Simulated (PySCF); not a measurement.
# C₆H₅N₃: runs on many settings, part 2 of 2

PySCF 2.14.0. Atoms count from 0.

## (5) Excited states and response: BP86/def2-SVPD

The job: settings as JSON, then the geometry in Å.

```
{"job": {"kind": "uv", "xc": "BP86", "basis": "def2-SVPD", "nstates": 12, "ntriplets": 5, "tda": false, "scf": {"aux": "def2-universal-jkfit"}}, "charge": 0, "multiplicity": 1}
C      1.825691     0.211061     0.029278
C      0.414395    -0.264599     0.019788
C      0.088545    -1.626718     0.036023
N     -1.144019    -2.085750     0.014090
N     -2.155642    -1.269053    -0.018879
C     -1.962017     0.029051    -0.034451
C     -0.678289     0.603086    -0.020056
C     -0.531200     2.009145    -0.046424
N     -0.435902     3.150947    -0.070169
H      2.250446     0.116412    -0.971104
H      2.426974    -0.396086     0.703317
H      1.885555     1.255904     0.326888
H      0.863914    -2.379792     0.068378
H     -2.849129     0.645918    -0.058843
```

Method: TDDFT BP86/def2-SVPD, vertical, gas phase, core orbitals frozen in the response.

The log of the run:

```text
final grid: 127088 points
cycle   1  E = -395.5061814186  dE =  1.346e+00  |g| = 5.047e-01  |ddm| = 8.907e+00
cycle   2  E = -395.2482051263  dE =  2.580e-01  |g| = 1.155e+00  |ddm| = 4.486e+00
cycle   3  E = -395.5418830771  dE = -2.937e-01  |g| = 3.508e-01  |ddm| = 2.412e+00
cycle   4  E = -395.5704832350  dE = -2.860e-02  |g| = 6.128e-02  |ddm| = 8.378e-01
cycle   5  E = -395.5712749847  dE = -7.917e-04  |g| = 2.499e-02  |ddm| = 2.494e-01
cycle   6  E = -395.5713811794  dE = -1.062e-04  |g| = 1.594e-02  |ddm| = 1.167e-01
cycle   7  E = -395.5714419768  dE = -6.080e-05  |g| = 5.179e-03  |ddm| = 4.447e-02
cycle   8  E = -395.5714486180  dE = -6.641e-06  |g| = 1.047e-03  |ddm| = 1.520e-02
cycle   9  E = -395.5714489205  dE = -3.025e-07  |g| = 3.336e-04  |ddm| = 3.969e-03
cycle  10  E = -395.5714489412  dE = -2.073e-08  |g| = 1.598e-04  |ddm| = 1.095e-03
cycle  11  E = -395.5714489930  dE = -5.183e-08  |g| = 7.287e-05  |ddm| = 4.425e-04
cycle  12  E = -395.5714489939  dE = -8.832e-10  |g| = 4.579e-05  |ddm| = 2.499e-04
cycle  13  E = -395.5714489487  dE =  4.517e-08  |g| = 1.159e-05  |ddm| = 1.104e-04
cycle  14  E = -395.5714489488  dE = -3.331e-11  |g| = 2.182e-06  |ddm| = 4.483e-05
converged SCF energy = -395.5714489488

Static polarisability (au): isotropic 88.547, principal 52.140 96.370 117.133

Singlet excitations
state   eV       nm        f      main configurations
  1   2.3367    530.6   0.00079   H->L 0.99
  2   3.0908    401.1   0.00047   H->L+1 0.99
  3   4.6486    266.7   0.00031   H-2->L 0.99
  4   4.7454    261.3   0.00108   H->L+2 0.94
  5   4.9706    249.4   0.01950   H-3->L 0.56, H-1->L+1 0.29, H-1->L 0.12
  6   5.3928    229.9   0.00234   H-2->L+1 0.91
  7   5.4523    227.4   0.15935   H-1->L 0.67, H->L+4 0.10
  8   5.5153    224.8   0.01801   H->L+4 0.79, H->L+3 0.11
  9   5.7244    216.6   0.00482   H->L+3 0.54, H-5->L 0.26
 10   5.7523    215.5   0.00230   H-5->L 0.36, H-4->L 0.34, H->L+3 0.23
 11   5.8898    210.5   0.00437   H-4->L 0.59, H-5->L 0.38
 12   6.1390    202.0   0.20408   H-1->L+1 0.50, H-3->L 0.24, H-3->L+1 0.11

Triplet excitations (Tamm-Dancoff, eV): 1.9012 2.7445 3.8792 4.2152 4.3213
```

Run time: 2.3 min. Hardware: 1 thread, shared host.

The orbitals next to the gap, with their largest atomic shares:

```
orbital     eV                      atoms
 HOMO−3  -8.07  C2 23 %, C5 21 %, N4 16 %
 HOMO−2  -8.03   N3 31 %, N4 30 %, C2 8 %
 HOMO−1  -7.95  N8 20 %, C6 17 %, C1 17 %
   HOMO  -5.66   N3 39 %, N4 39 %, C2 8 %
   LUMO  -3.51  N3 20 %, C6 17 %, C1 14 %
 LUMO+1  -2.71  C5 24 %, N4 18 %, C2 17 %
 LUMO+2  -0.94   N8 43 %, C7 35 %, C6 8 %
```

With each of the 12 states as a Gaussian band of 0.4 eV half-width at 1/e, the curve within the window shown has maxima at 225 nm (ε 8,300), 204 nm (ε 9,000) L/(mol cm). Beyond the last state computed it falls off for lack of states. The curve at chosen wavelengths:

```
 nm  ε (L/mol/cm)
193          4766
214          8004
235          6661
256          1514
276           262
297            25
318             2
339             3
360             9
381            16
401            20
422            20
443            20
464            22
485            27
506            31
526            33
547            31
568            28
589            23
610            18
631            14
651            10
672             7
693             5
714             3
```

Ground-state properties from the same run:

```
           property  computed
  dipole moment (D)      3.09
polarisability (Å³)     13.12
 HOMO–LUMO gap (eV)      2.14
      −ε(HOMO) (eV)      5.66
```

## (6) Nuclear shieldings: B3LYP/cc-pVDZ

Same as in step 5 but for these lines:

```diff
@@ -1,2 +1,2 @@
-{"job": {"kind": "uv", "xc": "BP86", "basis": "def2-SVPD", "nstates": 12, "ntriplets": 5, "tda": false, "scf": {"aux": "def2-universal-jkfit"}}, "charge": 0, "multiplicity": 1}
+{"job": {"kind": "nmr", "xc": "B3LYP", "basis": "cc-pVDZ", "pop": false, "scf": {"conv": 1e-08}}, "charge": 0, "multiplicity": 1}
 C      1.825691     0.211061     0.029278
```

With the program's defaults for keys left out, this is: GIAO B3LYP/cc-pVDZ NMR shielding, non-relativistic, gas phase.

The log of the run:

```text
final grid: 127088 points
cycle   1  E = -395.8011994060  dE =  1.691e+00  |g| = 5.046e-01  |ddm| = 8.104e+00
cycle   2  E = -395.5886243974  dE =  2.126e-01  |g| = 1.088e+00  |ddm| = 2.440e+00
cycle   3  E = -395.8601380504  dE = -2.715e-01  |g| = 1.477e-01  |ddm| = 1.595e+00
cycle   4  E = -395.8649332677  dE = -4.795e-03  |g| = 4.669e-02  |ddm| = 2.932e-01
cycle   5  E = -395.8654518183  dE = -5.186e-04  |g| = 1.145e-02  |ddm| = 9.003e-02
cycle   6  E = -395.8654785565  dE = -2.674e-05  |g| = 5.583e-03  |ddm| = 2.633e-02
cycle   7  E = -395.8654856171  dE = -7.061e-06  |g| = 1.540e-03  |ddm| = 9.305e-03
cycle   8  E = -395.8654861707  dE = -5.537e-07  |g| = 3.888e-04  |ddm| = 2.666e-03
cycle   9  E = -395.8654862005  dE = -2.975e-08  |g| = 1.313e-04  |ddm| = 7.360e-04
cycle  10  E = -395.8654862035  dE = -3.026e-09  |g| = 7.213e-05  |ddm| = 2.811e-04
converged SCF energy = -395.8654862035

GIAO shielding tensors (ppm)
atom      isotropic    diamagn.    paramagn.     s11        s22        s33       span
  0 C      176.737     253.627     -76.890    164.143    172.042    194.026     29.883
  1 C       55.972     255.142    -199.170    -46.506     24.759    189.662    236.168
  2 C       45.977     255.755    -209.778    -75.927     62.044    151.816    227.743
  3 N     -175.114     326.153    -501.266   -609.608   -173.286    257.553    867.161
  4 N     -152.770     326.706    -479.476   -554.533   -166.991    263.215    817.748
  5 C       47.698     252.477    -204.779    -67.607     56.291    154.411    222.018
  6 C       82.887     255.195    -172.309    -17.722     94.379    172.004    189.727
  7 C       86.599     269.488    -182.888    -17.755    -10.844    288.397    306.151
  8 N      -32.416     345.633    -378.049   -168.680   -158.177    229.608    398.288
  9 H       29.391      30.371      -0.980     25.977     27.033     35.164      9.187
 10 H       29.572      30.170      -0.598     24.982     28.345     35.389     10.407
 11 H       29.143      32.704      -3.561     23.913     30.050     33.467      9.555
 12 H       22.359      31.486      -9.127     17.762     19.919     29.396     11.634
 13 H       22.566      29.398      -6.832     18.421     19.959     29.319     10.898
```

It took 54 s on 1 thread, shared host.

Key values: δ C2 149.4, C5 147.7, C1 139.4, C6 112.5, H12 9.47, H13 9.27 ppm.

## (7) Run by run: NMR shifts

Shifts (ppm) of some atoms, chosen among heavy atoms and hydrogens apart, with basis size and wall time:

```
          run     C5     C7   H12   H13     N3     N4     N8  functions  time
PBE0/pcSseg-1  155.5  120.9  9.73  9.54  480.8  455.1  338.4        178  87 s
B3LYP/cc-pVDZ  147.7  108.8  9.47  9.27  448.3  425.9  305.6        151  54 s
```

## (8) Outcome

The summary covers parts 1 to 2.

| quantity | value |
| --- | --- |
| ¹³C shifts against TMS (PBE0/pcSseg-1) | 157.1, 155.5, 144.6, 120.9, 115.8, 19.3 ppm |
| ¹H shifts against TMS (PBE0/pcSseg-1, means over atoms taken as alike) | 9.73, 9.54, 2.68 ppm |
| ¹⁵N shifts against NH3 (PBE0/pcSseg-1) | 480.8, 455.1, 338.4 ppm |
| surface potential, least and greatest | -1.68 V and 1.49 V |
| largest coupling of the table (OPBE/6-31G-J) | ¹J(C,H) C5–H13, 179.7 Hz |
| lowest singlet (BP86/def2-SVPD) | 2.34 eV (531 nm), f = 0.001 |
| brightest single state of those computed | state 12, 6.14 eV, f = 0.204 |
| lowest triplet | 1.90 eV |
| range of the shift of N8 | 305.6 to 338.4 ppm |
| property runs in this session | 5, of which 1 failed and 0 gave unsound results |

In words: Single values in the summary come from the first run of each kind that ended normally (PBE0/pcSseg-1; BP86/def2-SVPD; OPBE/6-31G-J), which need not be the best level. At PBE0/pcSseg-1: The largest span, 938 ppm, is at N3, where the paramagnetic term is -534 ppm. NICS(1)zz of -27 ppm above the planar ring from C1 marks a diatropic (aromatic) ring current. By nearest atom (PBE0/pcSseg-1), the HOMO sits on N3, N4 about 39 % each; C2, C5 about 7 % each and the LUMO on N3 22 %; C6 19 %. In the run at OPBE/6-31G-J, the largest coupling of the table is C5–H13, 179.7 Hz, of which the Fermi-contact term gives 179.1 Hz. The lowest singlet, at 2.34 eV, is HOMO→LUMO 0.99 and is dark; of the 12 states computed, the strongest absorption comes from state 12 at 6.14 eV (the last computed, so partners may be missing). The lowest triplet lies 0.44 eV below the lowest singlet (triplets in Tamm-Dancoff, singlets in full TDDFT). States above −ε(HOMO) lie where TDDFT describes them poorly and they hang on the basis; the brightest is among them. Across the 2 runs the shift of N8 moves most, between 305.6 (B3LYP/cc-pVDZ) and 338.4 ppm (PBE0/pcSseg-1).
